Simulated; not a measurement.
# MnCoSi2: from a guess to a relaxed structure, part 2 of 2

The task: take a trial cell of MnCoSi2 to zero force and stress.

DFT PBE, scalar-relativistic, plane waves, PAW. Earlier steps stand in the parts before.

## 4. Relaxation on the finer mesh

The end of the coarse run is made exact in the group found at a tolerance of 0.06 Å and reduced to its primitive cell.

Contents of input.yaml:

```yaml
crystal:
  lattice:
    - [4.0251404699, 0.0, 0.0]
    - [-2.012570235, 3.4858739008, 0.0]
    - [0.0, 0.0, 4.7927360219]
  atoms:
    - { symbol: Mn, position: [0.0, 0.0, 0.0], spin: 4.34 }
    - { symbol: Co, position: [0.0, 0.0, 0.5] }
    - { symbol: Si, position: [0.3333333333, 0.6666666667, 0.5] }
    - { symbol: Si, position: [0.6666666667, 0.3333333333, 0.5] }
basis:
  ecutwfc: 420
kpoints:
  mp_grid: { grid: [12, 12, 10] }
hamiltonian:
  xc: pbe
scf:
  occupations: { method: gaussian, width: 0.1 }
output:
  forces: true
  stress: true
  eigenvalues: true
  populations: true
magnetization:
  spin_polarized: true
relax:
  adjacent_minimum: "off"
  f_tol: 0.01
  max_steps: 80
  cell: { stress_tol: 0.05 }
```

Command:

```sh
dft run input.yaml --threads 1 --pin off --max-ram 2560MiB --backend cpu --events-out ev --progress --plain --runs-dir out
```

Standard output, cut to the lines that bear on the results:

```text
Warning: RAYON_NUM_THREADS=1 ignored (pool sized by the plan → 1); use --threads N
[...]
Pseudopotentials: kind: paw
Pseudopotential: Mn, paw, valence charge 15, recommended cutoff 420 eV (normal), Mn.paw
Pseudopotential: Co, paw, valence charge 17, recommended cutoff 420 eV (normal), Co.paw
Pseudopotential: Si, paw, valence charge 4, recommended cutoff 420 eV (normal), Si.paw
Functional definition: PBE
[...]
Crystal: 4 atoms, lattice volume = 67.248 Å³
Basis set: ecut = 420 eV, 1325 PW (Γ), exchange–correlation on 54×54×72 points (8 copies of the dense FFT grid, shifted against one another)
Bands: 27, of which v1, the nominal top of the filled ones, is band 20 counted from 1 (19 counted from 0)
Symmetry: 24 space group operations
Space group: P6/mmm (ITA 191), of the structure as read, at distance tolerance 4.1e-5 Å
[...]
[... band rows left out ...]
[...]
--- Relaxed structure (2 steps of the walk, 2 accepted, 1 SCFs on fresh bases) ---
  F+E_penalty+E_count = -10295.11767626 eV   max|allowed force component| = 3.469e-17 eV/Å   (the final SCF, on the basis selected at the relaxed cell)
  cell:  # Å, volume = 67.2632 Å³
    - [4.024823206612246, 2.8865077056280103e-11, 0.0]
    - [-2.0124116033311212, 3.485599142652917, 0.0]
    - [0.0, 0.0, 4.794613094897916]
  atoms:
    - { symbol: Mn, position: [3.292339313117843e-36, -1.438790589463342e-37, 0.0] }
    - { symbol: Co, position: [-1.3269148175617317e-36, 1.5826696481207552e-36, 0.4999999999999999] }
    - { symbol: Si, position: [0.33333333333333315, 0.6666666666666664, 0.4999999999999999] }
    - { symbol: Si, position: [0.6666666666666664, 0.33333333333333315, 0.4999999999999999] }
--- Löwdin populations: 4 sites ---
  site symbol       q [e]    m [muB]
     0     Mn     14.3489     4.4223
     1     Co     16.7258     0.0962
     2     Si      4.1843    -0.1218
     3     Si      4.1843    -0.1218
  spilling = 0.013917 (of n_electrons = 40.000000)
```

It took 89 s on 1 thread of Intel Xeon at 2.70GHz, shared host; peak memory 0.64 GiB.

Relaxation path:

| step | E - E(step 1) (eV/cell) | largest force component (eV/Å) | pressure (GPa) | volume (Å³) |
| --- | --- | --- | --- | --- |
| 1 | 0.0000 | 0.0000 | 0.00 | 67.25 |
| 2 | 0.0000 | 0.0000 | -0.01 | 67.26 |
| 3 | 0.0000 | 0.0000 | -0.01 | 67.26 |

Step 1 is the start. Step 3 repeats the geometry before it on a plane-wave basis chosen anew for that cell, so its energy need not be comparable with the rows above.

|  | before | after | change |
| --- | --- | --- | --- |
| a (Å) | 4.025 | 4.025 | 0.0 % |
| b (Å) | 4.025 | 4.025 | 0.0 % |
| c (Å) | 4.793 | 4.795 | 0.0 % |
| volume (Å³/atom) | 16.81 | 16.82 | 0.0 % |
| shortest distance (Å) | 2.324 | 2.324 | 0.0 % |
| space group (0.01 Å) | P6/mmm | P6/mmm | same |

Forces and stress were held to the start's 24 operations: a distortion of lower symmetry was not tested.

By site:

| atom | moment in the atom's sphere (μB) | Löwdin electrons |
| --- | --- | --- |
| Mn1 | 3.94 | 14.35 |
| Co2 | 0.09 | 16.73 |
| Si3 | -0.04 | 4.18 |
| Si4 | -0.04 | 4.18 |

The Löwdin counts miss 0.56 of the 40 electrons, which the atomic orbitals do not span, so they are no charges.

## 5. Changed: xc_grid 1

input.yaml, as its differences from that of step 4:

```diff
@@ -12,2 +12,3 @@
   ecutwfc: 420
+  xc_grid: 1
 kpoints:
@@ -20,5 +21,4 @@
   forces: true
+  eigenvalues: true
   stress: true
-  eigenvalues: true
-  populations: true
 magnetization:
```

Command:

```sh
dft run input.yaml --threads 1 --pin off --max-ram 2560MiB --backend cpu --events-out ev --progress --plain --runs-dir out
```

Standard output:

```text
Warning: RAYON_NUM_THREADS=1 ignored (pool sized by the plan → 1); use --threads N
[... 10 set-up lines as earlier in the session ...]
Crystal: 4 atoms, lattice volume = 67.248 Å³
Basis set: ecut = 420 eV, 1325 PW (Γ)
Bands: 27, of which v1, the nominal top of the filled ones, is band 20 counted from 1 (19 counted from 0)
[... 2 set-up lines as earlier in the session ...]
Magnetic group: BNS 191.233 (UNI 1463), of the structure as read, at distance tolerance 4.1e-5 Å
k-points: 114 of 1440
[... 8 set-up lines as earlier in the session ...]
Starting moments: Σ|m| = 4.34 μB on 1 of 4 sites
[... 2 set-up lines as earlier in the session ...]
SCF iter   1: F=—  HF=-10293.548975 eV  |F-HF|=—  |Δ(HF+E_count)|=         —  Δρ=3.11e-2 (↑3.11e-2 ↓2.89e-2)  dr2=2.89e0  dr2_m=1.04e-1  M=4.469 μB ∫|m|=4.685 μB  β_m=0.30  ethr=3.10e-3  ⟨swp⟩=5.8  Hψ=27638  notcnv=0
Mixer restart at iter 1: flushing history
preconditioner: auto → Kerker (q_TF=auto, 2.502 Å⁻¹)  [metal: Δε(μ)=0.008 eV  Ē_g=6.345 eV  σ=0.100 eV  W_gap=0.05  n_scr=20 (ndim 8)  ℏωp=22.2 eV  f_vac=0.000  D(μ)=3.35/eV (n_scr^D=22)]
spin=Collinear: Kerker preconditioning applied to the charge; magnetization (m = ρ↑ − ρ↓) channel mixes plain (no charge-response kernel on spin).
SCF iter   2: F=—  HF=-10293.704895 eV  |F-HF|=—  |Δ(HF+E_count)|=   1.56e-1  Δρ=2.48e-2 (↑2.48e-2 ↓2.15e-2)  dr2=2.87e0  dr2_m=5.15e-2  M=4.465 μB ∫|m|=4.707 μB  β_m=0.56  ethr=3.10e-3  ⟨swp⟩=2.0  Hψ=9118  notcnv=0  defer=216
SCF iter   3: F=—  HF=-10294.988949 eV  |F-HF|=—  |Δ(HF+E_count)|=    1.28e0  Δρ=1.62e-2 (↑1.62e-2 ↓1.39e-2)  dr2=1.68e0  dr2_m=1.11e-2  M=4.452 μB ∫|m|=4.718 μB  β_m=0.71  ethr=3.10e-3  ⟨swp⟩=2.2  Hψ=9455  notcnv=0  defer=266
SCF iter   4: F=—  HF=-10295.074621 eV  |F-HF|=—  |Δ(HF+E_count)|=   8.57e-2  Δρ=5.64e-3 (↑5.64e-3 ↓4.62e-3)  dr2=1.50e-1  dr2_m=4.73e-3  M=4.363 μB ∫|m|=4.748 μB  β_m=0.75  ethr=3.10e-3  ⟨swp⟩=2.6  Hψ=11691  notcnv=0  defer=295
SCF iter   5: F=—  HF=-10295.020892 eV  |F-HF|=—  |Δ(HF+E_count)|=         —  Δρ=1.63e-2 (↑1.58e-2 ↓1.63e-2)  dr2=4.55e-1  dr2_m=4.50e-3  M=4.292 μB ∫|m|=4.720 μB  β_m=0.75  ethr=3.75e-4  ⟨swp⟩=2.2  Hψ=11182  notcnv=0  defer=306
Mixer restart at iter 5: flushing history
SCF iter   6: F=—  HF=-10295.231346 eV  |F-HF|=—  |Δ(HF+E_count)|=   2.10e-1  Δρ=1.98e-2 (↑1.98e-2 ↓1.74e-2)  dr2=4.63e-1  dr2_m=2.40e-3  M=4.300 μB ∫|m|=4.735 μB  β_m=0.50  ethr=3.75e-4  ⟨swp⟩=2.9  Hψ=13620  notcnv=0  defer=318
SCF iter   7: F=—  HF=-10295.112464 eV  |F-HF|=—  |Δ(HF+E_count)|=   1.19e-1  Δρ=3.91e-3 (↑3.18e-3 ↓3.91e-3)  dr2=3.14e-2  dr2_m=1.28e-3  M=4.285 μB ∫|m|=4.722 μB  β_m=0.65  ethr=3.75e-4  ⟨swp⟩=2.3  Hψ=13514  notcnv=0  defer=307
SCF iter   8: F=—  HF=-10295.116489 eV  |F-HF|=—  |Δ(HF+E_count)|=   4.02e-3  Δρ=2.11e-3 (↑2.11e-3 ↓1.81e-3)  dr2=4.69e-3  dr2_m=2.17e-5  M=4.280 μB ∫|m|=4.724 μB  β_m=0.83  ethr=7.85e-5  ⟨swp⟩=2.0  Hψ=9746  notcnv=0  defer=308
SCF iter   9: F=—  HF=-10295.117562 eV  |F-HF|=—  |Δ(HF+E_count)|=   1.07e-3  Δρ=9.07e-4 (↑9.07e-4 ↓6.51e-4)  dr2=8.82e-4  dr2_m=1.66e-5  M=4.282 μB ∫|m|=4.727 μB  β_m=0.78  ethr=1.17e-5  ⟨swp⟩=2.0  Hψ=8259  notcnv=0  defer=307
SCF iter  10: F=—  HF=-10295.117587 eV  |F-HF|=—  |Δ(HF+E_count)|=   2.50e-5  Δρ=2.51e-4 (↑2.51e-4 ↓1.82e-4)  dr2=1.39e-4  dr2_m=3.26e-6  M=4.282 μB ∫|m|=4.727 μB  β_m=0.74  ethr=2.21e-6  ⟨swp⟩=2.1  Hψ=10317  notcnv=0  defer=306
SCF iter  11: F=—  HF=-10295.117579 eV  |F-HF|=—  |Δ(HF+E_count)|=   7.83e-6  Δρ=7.27e-5 (↑7.27e-5 ↓7.17e-5)  dr2=2.00e-5  dr2_m=2.94e-7  M=4.281 μB ∫|m|=4.728 μB  β_m=0.87  ethr=3.48e-7  ⟨swp⟩=2.1  Hψ=7541  notcnv=0  defer=306
SCF iter  12: F=—  HF=-10295.117582 eV  |F-HF|=—  |Δ(HF+E_count)|=   2.36e-6  Δρ=8.27e-5 (↑8.18e-5 ↓8.27e-5)  dr2=1.47e-5  dr2_m=1.22e-8  M=4.280 μB ∫|m|=4.727 μB  β_m=0.94  ethr=5.00e-8  ⟨swp⟩=2.2  Hψ=8027  notcnv=0  defer=306
SCF iter  13: F=—  HF=-10295.117582 eV  |F-HF|=—  |Δ(HF+E_count)|=   6.91e-7  Δρ=7.43e-6 (↑4.45e-6 ↓7.43e-6)  dr2=9.65e-8  dr2_m=9.74e-9  M=4.280 μB ∫|m|=4.727 μB  β_m=0.97  ethr=3.67e-8  ⟨swp⟩=2.0  Hψ=7798  notcnv=0  defer=306
SCF iter  14: F=—  HF=-10295.117582 eV  |F-HF|=—  |Δ(HF+E_count)|=   5.13e-9  Δρ=3.64e-6 (↑2.43e-6 ↓3.64e-6)  dr2=2.35e-8  dr2_m=3.29e-10  M=4.280 μB ∫|m|=4.727 μB  β_m=0.98  ethr=2.41e-10  ⟨swp⟩=2.0  Hψ=9315  notcnv=0  defer=306
SCF iter  15: F=-10295.117582 eV  HF=-10295.117582 eV  |F-HF|=1.75e-8  |Δ(HF+E_count)|=   2.50e-9  Δρ=3.29e-6 (↑2.67e-6 ↓3.29e-6)  dr2=1.99e-8  dr2_m=1.47e-10  M=4.280 μB ∫|m|=4.727 μB  ethr=5.88e-11  ⟨swp⟩=6.7  Hψ=23171  notcnv=0
SCF 1 converged in 15 iterations: F = -10295.117582 eV  dr2 = 1.99e-8
relax step   1: F+E_penalty+E_count = -10295.11758220 eV  Δ(F+E_penalty+E_count) = +0.000e0 eV  max|allowed force component| = 9.252e-17 eV/Å  Δτ_max = 0.0000 Å  P = -0.001 GPa  Ω = 67.248 Å³  (15 SCF iters, dr2 threshold 1.00e-7 eV, accepted)
Crystal: 4 atoms, lattice volume = 67.263 Å³
Initial density: handed on by an earlier stage of this run
Starting moments: Σ|m| = 4.34 μB on 1 of 4 sites; this step starts from the density that it was given
Initial wavefunctions: those handed on with the density
iter 1 solved again at ethr=2.47e-9 eV; its pass at ethr=3.10e-3 eV (dr2=9.88e-7 eV) is discarded
SCF iter   1: F=—  HF=-10295.117593 eV  |F-HF|=—  |Δ(HF+E_count)|=         —  Δρ=5.14e-5 (↑5.14e-5 ↓5.10e-5)  dr2=1.37e-6  dr2_m=1.24e-6  M=4.280 μB ∫|m|=4.727 μB  β_m=0.65  ethr=2.47e-9  ⟨swp⟩=3.0  Hψ=34377  notcnv=0
preconditioner: auto → none  [metal: Δε(μ)=0.005 eV  Ē_g=6.206 eV  σ=0.100 eV  W_gap=0.03  n_scr=8 (ndim 8)  ℏωp=22.2 eV  f_vac=0.000  D(μ)=2.62/eV (n_scr^D=22)]
SCF iter   2: F=—  HF=-10295.117592 eV  |F-HF|=—  |Δ(HF+E_count)|=   3.76e-7  Δρ=3.83e-5 (↑3.83e-5 ↓2.21e-5)  dr2=1.10e-6  dr2_m=3.21e-7  M=4.280 μB ∫|m|=4.726 μB  β_m=0.49  ethr=2.47e-9  ⟨swp⟩=2.0  Hψ=10558  notcnv=0
SCF iter   3: F=—  HF=-10295.117593 eV  |F-HF|=—  |Δ(HF+E_count)|=   2.28e-7  Δρ=2.27e-5 (↑2.27e-5 ↓2.13e-5)  dr2=2.14e-7  dr2_m=2.40e-7  M=4.280 μB ∫|m|=4.726 μB  β_m=0.49  ethr=2.47e-9  ⟨swp⟩=2.0  Hψ=10561  notcnv=0
SCF iter   4: F=—  HF=-10295.117592 eV  |F-HF|=—  |Δ(HF+E_count)|=   3.62e-8  Δρ=8.94e-6 (↑8.94e-6 ↓5.98e-6)  dr2=2.58e-8  dr2_m=2.88e-8  M=4.280 μB ∫|m|=4.726 μB  β_m=0.74  ethr=5.36e-10  ⟨swp⟩=2.3  Hψ=8921  notcnv=0
SCF iter   5: F=—  HF=-10295.117593 eV  |F-HF|=—  |Δ(HF+E_count)|=   5.06e-8  Δρ=8.87e-6 (↑6.80e-6 ↓8.87e-6)  dr2=9.84e-8  dr2_m=1.14e-9  M=4.280 μB ∫|m|=4.726 μB  β_m=0.58  ethr=6.44e-11  ⟨swp⟩=2.5  Hψ=11035  notcnv=0
SCF iter   6: F=—  HF=-10295.117593 eV  |F-HF|=—  |Δ(HF+E_count)|=   1.08e-8  Δρ=2.34e-6 (↑2.34e-6 ↓1.96e-6)  dr2=4.66e-9  dr2_m=1.30e-9  M=4.280 μB ∫|m|=4.726 μB  β_m=0.58  ethr=6.44e-11  ⟨swp⟩=2.2  Hψ=10883  notcnv=0
SCF iter   7: F=-10295.117593 eV  HF=-10295.117593 eV  |F-HF|=3.05e-9  |Δ(HF+E_count)|=  4.55e-10  Δρ=1.95e-6 (↑1.12e-6 ↓1.95e-6)  dr2=3.78e-9  dr2_m=8.02e-10  M=4.280 μB ∫|m|=4.726 μB  ethr=1.17e-11  ⟨swp⟩=2.0  Hψ=18369  notcnv=0
SCF 2 converged in 7 iterations: F = -10295.117593 eV  dr2 = 3.78e-9
relax step   2: F+E_penalty+E_count = -10295.11759252 eV  Δ(F+E_penalty+E_count) = -1.032e-5 eV  max|allowed force component| = 9.021e-17 eV/Å  Δτ_max = 0.0000 Å  P = -0.011 GPa  Ω = 67.263 Å³  energy of the carried Pulay correction = -6.155e-6 eV  (7 SCF iters, dr2 threshold 3.24e-8 eV, accepted)
Initial wavefunctions: pseudopotential atomic-orbital guess (no wavefunctions were taken with the density)
iter 1 solved again at ethr=2.36e-7 eV; its pass at ethr=3.10e-3 eV (dr2=9.45e-5 eV) is discarded
SCF iter   1: F=—  HF=-10295.117601 eV  |F-HF|=—  |Δ(HF+E_count)|=         —  Δρ=1.30e-6 (↑1.30e-6 ↓9.78e-7)  dr2=9.10e-10  dr2_m=3.24e-10  M=4.280 μB ∫|m|=4.726 μB  β_m=0.65  ethr=2.36e-7  ⟨swp⟩=3.1  Hψ=45583  notcnv=0
eigensolver tolerance schedule: the retry pair's looser diagonalisation over-reported the residual by 103845.49 of it (diagonalisation noise at an unbounded share of the residual, at the tolerance the schedule requests for it); recorded, not acted on — ethr = c·dr2/N_el stays at c = 1.0e-1
SCF iter   2: F=—  HF=-10295.117600 eV  |F-HF|=—  |Δ(HF+E_count)|=   2.76e-7  Δρ=8.03e-7 (↑5.40e-7 ↓8.03e-7)  dr2=1.60e-9  dr2_m=3.80e-11  M=4.280 μB ∫|m|=4.726 μB  β_m=0.39  ethr=2.28e-12  ⟨swp⟩=3.7  Hψ=15115  notcnv=0
SCF iter   3: F=—  HF=-10295.117600 eV  |F-HF|=—  |Δ(HF+E_count)|=  2.87e-10  Δρ=5.69e-7 (↑5.69e-7 ↓4.71e-7)  dr2=1.23e-10  dr2_m=9.77e-11  M=4.280 μB ∫|m|=4.726 μB  β_m=0.51  ethr=2.28e-12  ⟨swp⟩=2.5  Hψ=10068  notcnv=0
SCF iter   4: F=—  HF=-10295.117600 eV  |F-HF|=—  |Δ(HF+E_count)|=  1.84e-10  Δρ=3.49e-7 (↑2.60e-7 ↓3.49e-7)  dr2=1.29e-10  dr2_m=2.02e-11  M=4.280 μB ∫|m|=4.726 μB  β_m=0.46  ethr=1.00e-12  ⟨swp⟩=2.0  Hψ=8695  notcnv=0
SCF iter   5: F=—  HF=-10295.117600 eV  |F-HF|=—  |Δ(HF+E_count)|=  8.73e-11  Δρ=2.10e-7 (↑8.62e-8 ↓2.10e-7)  dr2=1.98e-11  dr2_m=1.18e-11  M=4.280 μB ∫|m|=4.726 μB  β_m=0.57  ethr=1.00e-12  ⟨swp⟩=2.0  Hψ=7522  notcnv=0
SCF iter   6: F=—  HF=-10295.117600 eV  |F-HF|=—  |Δ(HF+E_count)|=  5.82e-11  Δρ=1.93e-7 (↑1.29e-7 ↓1.93e-7)  dr2=1.45e-11  dr2_m=1.20e-11  M=4.280 μB ∫|m|=4.726 μB  β_m=0.79  ethr=1.00e-12  ⟨swp⟩=1.1  Hψ=6193  notcnv=0
SCF iter   7: F=—  HF=-10295.117600 eV  |F-HF|=—  |Δ(HF+E_count)|=  6.91e-11  Δρ=6.24e-8 (↑6.24e-8 ↓6.16e-8)  dr2=4.74e-12  dr2_m=8.72e-13  M=4.280 μB ∫|m|=4.726 μB  β_m=0.76  ethr=1.00e-12  ⟨swp⟩=1.8  Hψ=7152  notcnv=0
SCF iter   8: F=-10295.117600 eV  HF=-10295.117600 eV  |F-HF|=1.82e-12  |Δ(HF+E_count)|=  3.64e-12  Δρ=3.24e-8 (↑3.24e-8 ↓3.02e-8)  dr2=2.03e-12  dr2_m=7.67e-14  M=4.280 μB ∫|m|=4.726 μB  ethr=1.00e-12  ⟨swp⟩=3.0  Hψ=20727  notcnv=0
SCF 3 converged in 8 iterations: F = -10295.117600 eV  dr2 = 2.03e-12
relax step   3: F+E_penalty+E_count = -10295.11760044 eV  Δ(F+E_penalty+E_count) = -7.917e-6 eV  max|allowed force component| = 7.170e-17 eV/Å  Δτ_max = 0.0000 Å  P = -0.011 GPa  Ω = 67.263 Å³  stress off target by 4.90e-2 GPa  SCF on the basis re-selected at this cell (its energy is not comparable with the rows above)  (8 SCF iters)
basis re-selected at this cell: Δ(F+E_penalty+E_count) = -7.917e-6 eV, ΔP = +0.000 GPa vs the last step (what re-selecting the basis moved, of the pressure what is left beyond the Pulay correction that the steps carried, after the strain that the cell walked since its last selection, with what the two solves' SCF thresholds leave and, on support functions, any second-order correction that the steps lacked; it is no measure of the basis error at this ecutwfc). This SCF's stress stands 4.90e-2 GPa from its target on what of the cell is left free (relax.cell.stress_tol is 5.00e-2 GPa) and its largest allowed force component is 7.17e-17 eV/Å (relax.f_tol is 1.00e-2 eV/Å): within both
SCF converged after 8 iterations
Magnetization: 4.2798 μB (22.1399 up, 17.8601 down)
Absolute magnetization: 4.7281 μB (∫|ρ↑−ρ↓|, with the PAW one-centre terms)
Spin contamination: 0.3066 ħ² per cell (⟨S²⟩ above its minimum at these occupations)
Per-site moments (μB) at R_I (Å): [(3.944842797119422, 0.9888847684625734), (0.08642854029884268, 0.9585404949193548), (-0.03851718245709788, 0.9585404949193548), (-0.038517182457097926, 0.9585404949193548)]
Free energy (F): -10295.117600 eV
Harris-Foulkes:  -10295.117600 eV  (|F-HF|=1.82e-12)
Internal energy: -10295.104519 eV  (E = F + TS)
E sigma→0 (E₀):  -10295.111060 eV
Entropy (-TS):   -0.013081 eV (-3.270 meV/atom)
Fermi energy:    10.453699 eV
--- Per-component energies (eV) ---
  E_band       = -668.711432
  E_kinetic    = 843.031193
  E_local      = -7084.690833  (includes V_loc(G=0)·N_el)
  E_nonlocal   = 755.836132
  E_hartree    = 3033.021587
  E_xc         = -382.520451
  E_vxc        = -443.541879  (∫ρ·V_xc dr)
  E_paw        = -3848.513748  (= ΣΔE_a)
  E_vpaw       = -805.389270  (= ΣTr[D̂ρ^β])
  E_aug_tail   = 0.000053  (compensation charges beyond the density's cutoff)
  E_ewald      = -3611.268453
  E_smearing   = -0.013081  (= −TS)
  E_closure    = 0.000000  (closes the sum)
  Σ components = -10295.117600   (vs F -10295.117600, Δ=0.00e0)
--- Forces (eV/Å), atoms counted from 1 ---
  atom   1  Mn     0.00000000     0.00000000     0.00000000
  atom   2  Co     0.00000000     0.00000000     0.00000000
  atom   3  Si    -0.00000000     0.00000000     0.00000000
  atom   4  Si     0.00000000     0.00000000     0.00000000
  max |Σ_I F_I| component: 9.25e-18 eV/Å
--- Stress (GPa, compression-positive) ---
       -0.041264       0.000000       0.000000
        0.000000      -0.041264       0.000000
        0.000000       0.000000       0.048992
  P = ⅓ Tr σ = -0.0112 GPa (-0.112 kbar)
--- Band table (eV; the first three rows and the last of 228) ---
  k-point 0 ↑: bands = ["-84.8932", "-71.1715", "-48.3435", "-48.3435", "-47.9378", "-39.9604", "-39.9604", "-39.8513", "-2.3797", "5.0633", "5.0633", "6.2310", "6.2911", "6.9666", "6.9666", "7.3063", "7.6967", "7.6967", "9.2376", "9.2376", "9.9662", "10.1452", "10.1452", "11.6114", "11.6114", "11.7973", "15.6638"]
  k-point 1 ↑: bands = ["-84.8932", "-71.1715", "-48.3435", "-48.3435", "-47.9375", "-39.9604", "-39.9604", "-39.8518", "-2.3625", "5.0720", "5.0720", "5.7058", "6.5300", "6.9909", "6.9909", "7.6340", "7.6832", "7.6832", "9.1146", "9.1146", "9.9841", "10.2681", "10.2681", "11.6113", "11.6113", "11.8665", "15.5633"]
  k-point 2 ↑: bands = ["-84.8932", "-71.1715", "-48.3435", "-48.3435", "-47.9368", "-39.9604", "-39.9604", "-39.8532", "-2.3164", "5.0850", "5.0952", "5.0952", "6.7361", "7.0602", "7.0602", "7.6477", "7.6477", "8.1095", "8.8622", "8.8622", "10.0325", "10.5170", "10.5170", "11.6110", "11.6110", "12.1409", "15.3160"]
  k-point 113 ↓: bands = ["-84.7877", "-66.7389", "-48.2541", "-48.2541", "-47.8089", "-35.5824", "-35.5824", "-35.5612", "0.9353", "0.9353", "3.4537", "6.6823", "6.6823", "7.7131", "7.7131", "8.4966", "9.0746", "10.0091", "10.0091", "11.6280", "11.6280", "11.6395", "12.1161", "12.1161", "13.7451", "15.1500", "15.1500"]
--- Relaxed structure (2 steps of the walk, 2 accepted, 1 SCFs on fresh bases) ---
  F+E_penalty+E_count = -10295.11760044 eV   max|allowed force component| = 7.170e-17 eV/Å   (the final SCF, on the basis selected at the relaxed cell)
  cell:  # Å, volume = 67.2631 Å³
    - [4.024826274697066, 2.8865099064328005e-11, 0.0]
    - [-2.0124131373735317, 3.4856017996923123, 0.0]
    - [0.0, 0.0, 4.794592816788236]
  atoms:
    - { symbol: Mn, position: [1.5802897616524636e-35, 6.186799533389132e-36, 0.0] }
    - { symbol: Co, position: [6.985696480248281e-36, 8.488864476167265e-36, 0.5000000000000001] }
    - { symbol: Si, position: [0.3333333333333335, 0.6666666666666669, 0.5000000000000001] }
    - { symbol: Si, position: [0.6666666666666667, 0.33333333333333337, 0.5000000000000001] }
```

Wall time 88 s (1 thread of Intel Xeon at 2.70GHz, shared host); peak memory 0.63 GiB.

| run | ending | energy change | pressure (GPa) | gap (eV) | abs. moment (μB) | force (eV/Å) | cycles | time |
| --- | --- | --- | --- | --- | --- | --- | --- | --- |
| step 4 | converged | 0 | 0.0 | 0.00 | 4.73 | 0.00 | - | 89 s |
| variant | converged | 0.0 meV/atom | 0.0 | 0.00 | 4.73 | 0.00 | - | 88 s |

Changing the numerical grids hardly moves the energy: 0.0 meV/atom.

## 6. Results

What follows sums up all 2 parts. Changes of volume or cell count from the first structure of part 1.

| quantity | value |
| --- | --- |
| symmetry at the end (tolerance 0.05 Å) | space group P6/mmm (No. 191) |
| conventional cell | a = 4.025 Å, b = 4.025 Å, c = 4.795 Å, α = 90.00°, β = 90.00°, γ = 120.00° |
| volume | 16.82 Å³/atom |
| energy over the elements | +0.38 eV/atom |
| gap on the mesh | none (metal) |
| total moment | 4.28 μB/cell |

In words: The symmetry goes from space group P6mm (No. 183) to space group P6/mmm (No. 191), and the volume per atom grows by 1.6 % from the first guess. The formation energy is positive, so the separate elements lie lower. No finished test with a distortion of lower symmetry is shown, so the end may be a saddle point. Other magnetic orders were not searched.
